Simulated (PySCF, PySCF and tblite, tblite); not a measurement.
# C5H8O4: telling isomers apart by computed NMR, part 2 of 3

PySCF and tblite. Atoms count from 0. Earlier steps stand in the parts before.

## Step 7: GFN2-xTB relaxation, isomer B, conformer 1

The job: settings as JSON, then the geometry in Å.

```
{"job": {"xc": "GFN2-xTB", "basis": "xTB", "kind": "relax"}, "charge": 0, "multiplicity": 1}
C      2.271900     0.538200    -0.414400
O      1.127800    -0.140200    -0.943000
C      0.365500    -0.769000     0.084300
O     -0.506300    -1.744000    -0.469100
C     -1.583400    -1.810700     0.382400
O     -2.423800    -2.696100     0.360900
O     -1.602600    -0.740900     1.231200
C     -0.607500     0.168400     0.777000
C     -1.260700     1.207800    -0.122200
H      1.952600     1.324900     0.288300
H      2.937600    -0.162000     0.081600
H      2.792200     1.002600    -1.245900
H      1.006200    -1.278500     0.807100
H     -0.136200     0.659000     1.623900
H     -0.538000     1.950600    -0.479200
H     -1.757000     0.753800    -0.977700
H     -2.045500     1.748200     0.432300
```

Standard output:

```text
step      E/eV     max force
  0    -845.43160    3.239
  1    -845.49338    4.544
  2    -845.58230    0.666
  3    -845.59191    0.301
  4    -845.60613    0.398
  5    -845.61462    0.417
  6    -845.62119    0.236
  7    -845.62551    0.150
  8    -845.63041    0.269
  9    -845.63487    0.268
 10    -845.63927    0.178
 11    -845.64373    0.197
 12    -845.64877    0.220
 13    -845.65426    0.249
 14    -845.65997    0.213
 15    -845.66591    0.231
 16    -845.67209    0.290
 17    -845.67815    0.296
 18    -845.68397    0.224
 19    -845.68974    0.184
 20    -845.69542    0.257
 21    -845.70065    0.285
 22    -845.70499    0.228
 23    -845.70835    0.138
 24    -845.71107    0.160
 25    -845.71400    0.237
 26    -845.71724    0.248
 27    -845.72046    0.189
 28    -845.72375    0.157
 29    -845.72679    0.252
 30    -845.73018    0.301
 31    -845.73296    0.205
 32    -845.73562    0.099
 33    -845.73683    0.130
 34    -845.73946    0.169
 35    -845.74185    0.175
 36    -845.74491    0.174
 37    -845.74835    0.186
 38    -845.74790    0.427
 39    -845.75524    0.191
 40    -845.75880    0.168
 41    -845.76703    0.368
 42    -845.77046    0.198
 43    -845.77344    0.136
 44    -845.77782    0.327
 45    -845.78020    0.108
 46    -845.78151    0.097
 47    -845.78573    0.215
 48    -845.78801    0.100
 49    -845.79003    0.085
 50    -845.79216    0.079
 51    -845.79305    0.088
 52    -845.79434    0.093
 53    -845.79565    0.109
 54    -845.79695    0.106
 55    -845.79806    0.100
 56    -845.79908    0.080
 57    -845.80007    0.083
 58    -845.80096    0.073
 59    -845.80168    0.058
 60    -845.80215    0.045
 61    -845.80261    0.048
 62    -845.80318    0.065
 63    -845.80406    0.078
 64    -845.80526    0.078
 65    -845.80685    0.102
 66    -845.80894    0.132
 67    -845.81197    0.177
 68    -845.81607    0.224
 69    -845.81748    0.538
 70    -845.82053    0.414
 71    -845.82683    0.266
 72    -845.83423    0.213
 73    -845.83944    0.171
 74    -845.84386    0.225
 75    -845.84849    0.178
 76    -845.85257    0.169
 77    -845.85907    0.167
 78    -845.86571    0.159
 79    -845.87188    0.178
 80    -845.87648    0.134
 81    -845.87754    0.215
 82    -845.88153    0.139
 83    -845.88320    0.106
 84    -845.88578    0.138
 85    -845.88769    0.144
 86    -845.89053    0.130
 87    -845.89366    0.140
 88    -845.89719    0.174
 89    -845.90150    0.210
 90    -845.90592    0.167
 91    -845.90934    0.116
 92    -845.91161    0.179
 93    -845.91396    0.139
 94    -845.91664    0.076
 95    -845.91785    0.083
 96    -845.91910    0.079
 97    -845.92014    0.073
 98    -845.92136    0.090
 99    -845.92254    0.093
100    -845.92348    0.087
101    -845.92435    0.076
102    -845.92518    0.086
103    -845.92633    0.090
104    -845.92718    0.083
105    -845.92814    0.076
106    -845.92889    0.059
107    -845.92963    0.062
108    -845.93039    0.063
109    -845.93122    0.072
110    -845.93199    0.070
111    -845.93277    0.069
112    -845.93387    0.089
113    -845.93570    0.131
114    -845.93801    0.165
115    -845.94037    0.143
116    -845.94203    0.091
117    -845.94272    0.048
118    -845.94310    0.074
119    -845.94356    0.045
120    -845.94390    0.039
121    -845.94390    0.039
122    -845.94397    0.033
123    -845.94405    0.056
124    -845.94408    0.031
125    -845.94409    0.019
126    -845.94414    0.014
127    -845.94417    0.016
128    -845.94419    0.012
129    -845.94421    0.015
130    -845.94424    0.017
131    -845.94428    0.020
132    -845.94433    0.025
133    -845.94441    0.026
134    -845.94448    0.022
135    -845.94456    0.022
136    -845.94462    0.022
137    -845.94468    0.022
138    -845.94472    0.018
139    -845.94475    0.014
140    -845.94478    0.016
141    -845.94481    0.013
142    -845.94484    0.014
143    -845.94486    0.015
144    -845.94489    0.014
145    -845.94492    0.014
146    -845.94495    0.013
147    -845.94499    0.013
148    -845.94502    0.016
149    -845.94505    0.013
150    -845.94508    0.010
151    -845.94510    0.011
152    -845.94512    0.010
153    -845.94514    0.009
154    -845.94515    0.010
155    -845.94517    0.010
156    -845.94518    0.009
157    -845.94519    0.009
158    -845.94520    0.009
159    -845.94521    0.006
160    -845.94521    0.007
161    -845.94522    0.006
162    -845.94522    0.007
163    -845.94523    0.008
164    -845.94524    0.008
165    -845.94525    0.008
166    -845.94526    0.007
167    -845.94526    0.007
168    -845.94527    0.006
169    -845.94527    0.004
170    -845.94528    0.004
```

Gain 0.514 eV; displacement 0.92 Å root mean square.

## Step 8: Shieldings, isomer B, conformer 1: KT3/pcSseg-1 in water

The job: settings as JSON, then the geometry in Å.

```
{"job": {"xc": "KT3", "basis": "pcSseg-1", "solvent": "water", "kind": "nmr", "pop": false}, "charge": 0, "multiplicity": 1}
C      2.254774     0.021638    -0.852870
O      0.922616     0.392444    -0.541348
C      0.407774    -0.249528     0.565206
O      0.215373    -1.632417     0.323413
C     -1.102461    -1.914301     0.219711
O     -1.533833    -2.972438    -0.088636
O     -1.842064    -0.848310     0.541124
C     -1.023143     0.261624     0.881395
C     -1.435019     1.493159     0.093616
H      2.923439     0.259181    -0.018626
H      2.321248    -1.044881    -1.079373
H      2.528055     0.606575    -1.727273
H      1.095254    -0.163662     1.424046
H     -1.134524     0.439113     1.958610
H     -0.811646     2.333880     0.380827
H     -1.317166     1.311992    -0.970134
H     -2.475676     1.717962     0.307751
```

Standard output:

```text
coarse grid: 14736 points
cycle   1  E = -502.8660024181  dE =  1.572e+00  |g| = 1.302e+00  |ddm| = 3.672e+00
cycle   2  E = -502.0165033366  dE =  8.495e-01  |g| = 2.454e+00  |ddm| = 2.473e+00
cycle   3  E = -503.1264849268  dE = -1.110e+00  |g| = 4.622e-01  |ddm| = 1.872e+00
cycle   4  E = -503.1656591670  dE = -3.917e-02  |g| = 1.508e-01  |ddm| = 3.888e-01
cycle   5  E = -503.1693552917  dE = -3.696e-03  |g| = 4.053e-02  |ddm| = 1.012e-01
cycle   6  E = -503.1697042552  dE = -3.490e-04  |g| = 1.114e-02  |ddm| = 3.616e-02
cycle   7  E = -503.1697255017  dE = -2.125e-05  |g| = 4.633e-03  |ddm| = 9.392e-03
cycle   8  E = -503.1697291722  dE = -3.670e-06  |g| = 1.408e-03  |ddm| = 3.803e-03
final grid: 143848 points
cycle   9  E = -503.3143846718  dE = -2.981e-04  |g| = 2.683e-02  |ddm| = 7.222e-02
cycle  10  E = -503.3141858463  dE =  1.988e-04  |g| = 4.307e-02  |ddm| = 4.462e-02
cycle  11  E = -503.3144998978  dE = -3.141e-04  |g| = 4.119e-03  |ddm| = 2.807e-02
cycle  12  E = -503.3145033115  dE = -3.414e-06  |g| = 1.116e-03  |ddm| = 3.467e-03
cycle  13  E = -503.3145035017  dE = -1.902e-07  |g| = 5.119e-04  |ddm| = 9.515e-04
cycle  14  E = -503.3145035492  dE = -4.750e-08  |g| = 8.893e-05  |ddm| = 3.626e-04
cycle  15  E = -503.3145035505  dE = -1.300e-09  |g| = 4.009e-05  |ddm| = 8.979e-05
cycle  16  E = -503.3145035508  dE = -2.963e-10  |g| = 7.147e-06  |ddm| = 3.192e-05
converged SCF energy = -503.3145035508

GIAO shielding tensors (ppm)
atom      isotropic    diamagn.    paramagn.     s11        s22        s33       span
  0 C      126.551     244.400    -117.848     93.474    103.798    182.383     88.909
  1 O      251.060     401.293    -150.233    188.259    269.644    295.278    107.019
  2 C       81.226     247.981    -166.755     56.915     81.951    104.813     47.898
  3 O      132.271     402.858    -270.587     31.440    174.633    190.739    159.299
  4 C       33.821     249.731    -215.910    -38.190     30.898    108.756    146.946
  5 O       80.588     398.246    -317.658    -59.592     -4.250    305.606    365.198
  6 O      152.598     400.328    -247.730     32.417    174.959    250.420    218.003
  7 C      105.243     252.959    -147.715     75.711     96.673    143.347     67.635
  8 C      168.937     247.783     -78.846    157.277    168.877    180.656     23.379
  9 H       28.186      28.620      -0.434     24.483     25.714     34.361      9.879
 10 H       27.834      29.614      -1.780     23.241     26.343     33.920     10.679
 11 H       27.795      28.927      -1.133     23.914     25.544     33.927     10.013
 12 H       25.931      31.750      -5.818     23.325     24.871     29.597      6.272
 13 H       26.644      30.685      -4.040     23.693     25.241     30.999      7.306
 14 H       30.506      30.263       0.243     26.023     28.568     36.926     10.903
 15 H       30.222      31.738      -1.516     25.901     30.336     34.428      8.527
 16 H       30.196      28.065       2.130     25.940     28.071     36.576     10.636
```

Run time: 26 s. Hardware: 1 thread of Intel Xeon at 2.80GHz, shared host; peak memory 0.9 GiB.

This run: HOMO -6.82 eV, LUMO -0.18 eV; dipole 6.52 D.

## Step 9: Single-point energy, isomer B, conformer 1: B3LYP/def2-SVP in water

The job, as its differences from that of step 8:

```diff
@@ -1,2 +1,2 @@
-{"job": {"xc": "KT3", "basis": "pcSseg-1", "solvent": "water", "kind": "nmr", "pop": false}, "charge": 0, "multiplicity": 1}
+{"job": {"xc": "B3LYP", "basis": "def2-SVP", "solvent": "water", "kind": "sp"}, "charge": 0, "multiplicity": 1}
 C      2.254774     0.021638    -0.852870
```

Standard output:

```text
coarse grid: 14736 points
cycle   1  E = -495.5270108642  dE =  1.651e+00  |g| = 1.184e+00  |ddm| = 4.416e+00
cycle   2  E = -495.0791232371  dE =  4.479e-01  |g| = 1.954e+00  |ddm| = 2.453e+00
cycle   3  E = -495.7693684433  dE = -6.902e-01  |g| = 2.795e-01  |ddm| = 1.656e+00
cycle   4  E = -495.7829493860  dE = -1.358e-02  |g| = 9.083e-02  |ddm| = 2.655e-01
cycle   5  E = -495.7843617894  dE = -1.412e-03  |g| = 1.708e-02  |ddm| = 6.647e-02
cycle   6  E = -495.7844253427  dE = -6.355e-05  |g| = 4.903e-03  |ddm| = 1.847e-02
cycle   7  E = -495.7844302168  dE = -4.874e-06  |g| = 1.477e-03  |ddm| = 4.836e-03
final grid: 143848 points
cycle   8  E = -495.8949720121  dE = -5.218e-05  |g| = 7.533e-03  |ddm| = 3.146e-02
cycle   9  E = -495.8949622940  dE =  9.718e-06  |g| = 1.041e-02  |ddm| = 1.405e-02
cycle  10  E = -495.8949838979  dE = -2.160e-05  |g| = 1.143e-03  |ddm| = 8.337e-03
cycle  11  E = -495.8949841518  dE = -2.539e-07  |g| = 2.299e-04  |ddm| = 1.083e-03
cycle  12  E = -495.8949841576  dE = -5.831e-09  |g| = 1.478e-04  |ddm| = 2.531e-04
cycle  13  E = -495.8949841618  dE = -4.137e-09  |g| = 1.800e-05  |ddm| = 1.197e-04
cycle  14  E = -495.8949841618  dE = -4.195e-11  |g| = 1.083e-05  |ddm| = 2.056e-05
converged SCF energy = -495.8949841618
```

Wall time 12 s (1 thread of Intel Xeon at 2.80GHz, shared host); peak memory 0.78 GiB.

This run: HOMO -7.89 eV, LUMO 0.80 eV; dipole 6.46 D.

## Step 10: Couplings, isomer B, conformer 1: B3LYP/6-31G*+pcJ-1

The job, as its differences from that of step 9:

```diff
@@ -1,2 +1,2 @@
-{"job": {"xc": "B3LYP", "basis": "def2-SVP", "solvent": "water", "kind": "sp"}, "charge": 0, "multiplicity": 1}
+{"job": {"xc": "B3LYP", "basis": {"default": "6-31G*", "H": "pcJ-1"}, "nuclei": ["H", "F", "P", "Si", "B"], "kind": "j"}, "charge": 0, "multiplicity": 1}
 C      2.254774     0.021638    -0.852870
```

Standard output:

```text
coarse grid: 14736 points
cycle   1  E = -496.0501513031  dE =  1.746e+00  |g| = 1.213e+00  |ddm| = 3.873e+00
cycle   2  E = -495.4389001361  dE =  6.113e-01  |g| = 2.171e+00  |ddm| = 2.409e+00
cycle   3  E = -496.2994858713  dE = -8.606e-01  |g| = 3.744e-01  |ddm| = 1.765e+00
cycle   4  E = -496.3254413142  dE = -2.596e-02  |g| = 1.041e-01  |ddm| = 3.394e-01
cycle   5  E = -496.3272529513  dE = -1.812e-03  |g| = 2.380e-02  |ddm| = 7.385e-02
cycle   6  E = -496.3273790417  dE = -1.261e-04  |g| = 6.995e-03  |ddm| = 2.325e-02
cycle   7  E = -496.3273879140  dE = -8.872e-06  |g| = 2.450e-03  |ddm| = 5.761e-03
final grid: 143848 points
cycle   8  E = -496.2516798854  dE = -3.943e-05  |g| = 8.175e-03  |ddm| = 2.419e-02
cycle   9  E = -496.2516631448  dE =  1.674e-05  |g| = 1.237e-02  |ddm| = 1.485e-02
cycle  10  E = -496.2516939606  dE = -3.082e-05  |g| = 1.905e-03  |ddm| = 9.376e-03
cycle  11  E = -496.2516946712  dE = -7.106e-07  |g| = 3.067e-04  |ddm| = 1.505e-03
cycle  12  E = -496.2516946824  dE = -1.118e-08  |g| = 1.844e-04  |ddm| = 3.347e-04
cycle  13  E = -496.2516946888  dE = -6.401e-09  |g| = 4.016e-05  |ddm| = 1.530e-04
cycle  14  E = -496.2516946891  dE = -2.933e-10  |g| = 1.179e-05  |ddm| = 3.887e-05
converged SCF energy = -496.2516946891

Indirect spin-spin couplings (Hz)
  i      j    bonds     total        FC       PSO       DSO        SD
  9 H   10 H    2     -9.304    -8.804     1.820    -2.320         -
  9 H   11 H    2    -12.200   -11.570     1.952    -2.582         -
  9 H   12 H    4      0.827     0.186    -1.363     2.004         -
  9 H   13 H    5     -0.257    -0.079     0.442    -0.621         -
  9 H   15 H    6     -0.219     0.060     0.657    -0.936         -
  9 H   16 H    6     -0.305     0.028     0.790    -1.122         -
 10 H   11 H    2    -11.905   -11.309     1.937    -2.533         -
 10 H   12 H    4      0.543     0.618     0.192    -0.267         -
 10 H   13 H    5     -0.454    -0.059     0.916    -1.311         -
 10 H   14 H    6     -0.254     0.078     0.770    -1.102         -
 10 H   15 H    6     -0.178     0.013     0.410    -0.601         -
 10 H   16 H    6     -0.257     0.108     0.850    -1.216         -
 11 H   12 H    4     -0.866    -0.310     1.168    -1.723         -
 11 H   13 H    5     -0.328     0.075     0.929    -1.331         -
 11 H   16 H    6     -0.207     0.080     0.684    -0.971         -
 12 H   13 H    3      7.565     7.092    -0.622     1.094         -
 12 H   14 H    4     -0.215    -0.207     0.047    -0.055         -
 12 H   15 H    4     -0.803    -0.324     1.068    -1.547         -
 12 H   16 H    4     -0.946    -0.509     1.096    -1.533         -
 13 H   14 H    3      2.424     2.369     0.130    -0.075         -
 13 H   15 H    3     13.003    13.843     1.760    -2.601         -
 13 H   16 H    3      4.387     4.377     0.152    -0.142         -
 14 H   15 H    2    -14.894   -14.525     1.840    -2.209         -
 14 H   16 H    2    -14.089   -13.628     2.087    -2.548         -
 15 H   16 H    2    -12.837   -12.439     1.932    -2.331         -
```

Run time: 32 s. Hardware: 1 thread of Intel Xeon at 2.80GHz, shared host; peak memory 1 GiB.

Key values: HOMO -7.79 eV, LUMO 0.80 eV; dipole 5.07 D.

## Step 11: The ensemble, isomer B: properties at KT3/pcSseg-1 in water

The job: settings as JSON, then the geometry in Å.

```
{"job": {"study": "conf", "smiles": "CO[C@@H]1OC(=O)O[C@@H]1C", "search": {"seed": 4670, "n_embed": 60, "ff_keep": 14, "window": 2.5, "nmax": 4, "temps": [250, 298.15, 350], "t_ref": 298.15, "order": 0.001}, "level": {"nmr": {"xc": "KT3", "basis": "pcSseg-1", "solvent": "water"}, "sp": {"xc": "B3LYP", "basis": "def2-SVP", "solvent": "water"}, "j": {"xc": "B3LYP", "basis": {"default": "6-31G*", "H": "pcJ-1"}, "nuclei": ["H", "F", "P", "Si", "B"]}}, "kind": "conf"}, "charge": 0, "multiplicity": 1}
C      2.254774     0.021638    -0.852870
O      0.922616     0.392444    -0.541348
C      0.407774    -0.249528     0.565206
O      0.215373    -1.632417     0.323413
C     -1.102461    -1.914301     0.219711
O     -1.533833    -2.972438    -0.088636
O     -1.842064    -0.848310     0.541124
C     -1.023143     0.261624     0.881395
C     -1.435019     1.493159     0.093616
H      2.923439     0.259181    -0.018626
H      2.321248    -1.044881    -1.079373
H      2.528055     0.606575    -1.727273
H      1.095254    -0.163662     1.424046
H     -1.134524     0.439113     1.958610
H     -0.811646     2.333880     0.380827
H     -1.317166     1.311992    -0.970134
H     -2.475676     1.717962     0.307751
```

Standard output:

```text
conformer  sym    E(xTB)   E(DFT)   G(298.15 K)  weight  dipole/D
    1     C1      0.000    0.000    0.000   1.0000    6.461

mean shielding (ppm) by class
class atoms           250 K   298.15 K      350 K
  0 C  0            126.552    126.552    126.552
  1 O  1             251.06     251.06     251.06
  2 C  2             81.226     81.226     81.226
  3 O  3            132.271    132.271    132.271
  4 C  4             33.821     33.821     33.821
  5 O  5             80.588     80.588     80.588
  6 O  6            152.598    152.598    152.598
  7 C  7            105.243    105.243    105.243
  8 C  8            168.937    168.937    168.937
  9 H  9,10,11       27.939     27.939     27.939
 10 H  12            25.931     25.931     25.931
 11 H  13            26.644     26.644     26.644
 12 H  14,15,16      30.308     30.308     30.308
```

The search (ETKDG and KDG, MMFF94s, GFN2-xTB) embedded 60 structures, kept 3 distinct ones after the force field and 1 after xTB; 1 was carried on (window 2.5 kcal/mol at the search's own energies). Energies: B3LYP/def2-SVP in water with D3(BJ).

The conformers at 298 K:

```csv
no.,group,mirror pair,ΔE xTB,ΔE DFT,ΔG,weight (%),μ (D),C0–O1–C2–O3 (°),"A, B, C (GHz)"
1,C1,no,0.00,0.00,0.00,100.0,6.46,-68,"2.39, 1.53, 1.03"
```

Energies in kcal/mol. ΔG holds xTB vibrations and rotation, symmetry numbers and mirror pairs.

Shifts against references run at the same level (¹H TMS 31.74, ¹³C TMS 185.6 ppm of shielding), by class of atoms, at 298 K:

```csv
atoms,environment,average
C4,carbonate carbon,151.7
C2,sp3 carbon bearing two oxygens,104.3
C7,sp3 CH bonded to O,80.3
C0,methyl carbon bonded to O,59.0
C8,methyl carbon,16.6
H12,hydrogen on an sp3 carbon bearing two oxygens,5.81
H13,hydrogen on an sp3 CH bonded to O,5.09
"H9, H10, H11",hydrogen on a methyl carbon bonded to O,3.80
"H14, H15, H16",hydrogen on a methyl carbon,1.43
O5,carbonate carbonyl oxygen,80.6 (σ)
O3,carbonate alkoxy oxygen,132.3 (σ)
O6,carbonate alkoxy oxygen,152.6 (σ)
O1,ether oxygen,251.1 (σ)
```

Couplings (Hz, B3LYP/6-31G*+pcJ-1; one pair named for each class), from conformers that hold 100 % of the weight:

```csv
pair,bonds,average
H14–H15,2,-13.9
H9–H10,2,-11.1
H12–H13,3,7.6
H13–H14,3,6.6
H12–H14,4,-0.7
```

Effective distances for nuclear Overhauser effects, ⟨r⁻⁶⟩^(−1/6) over all pairs of two classes (Å): H12···H13 2.37; H13···H14 2.60; H9···H12 2.70; H12···H14 3.62.

(Part 2 of 3 ends here.)
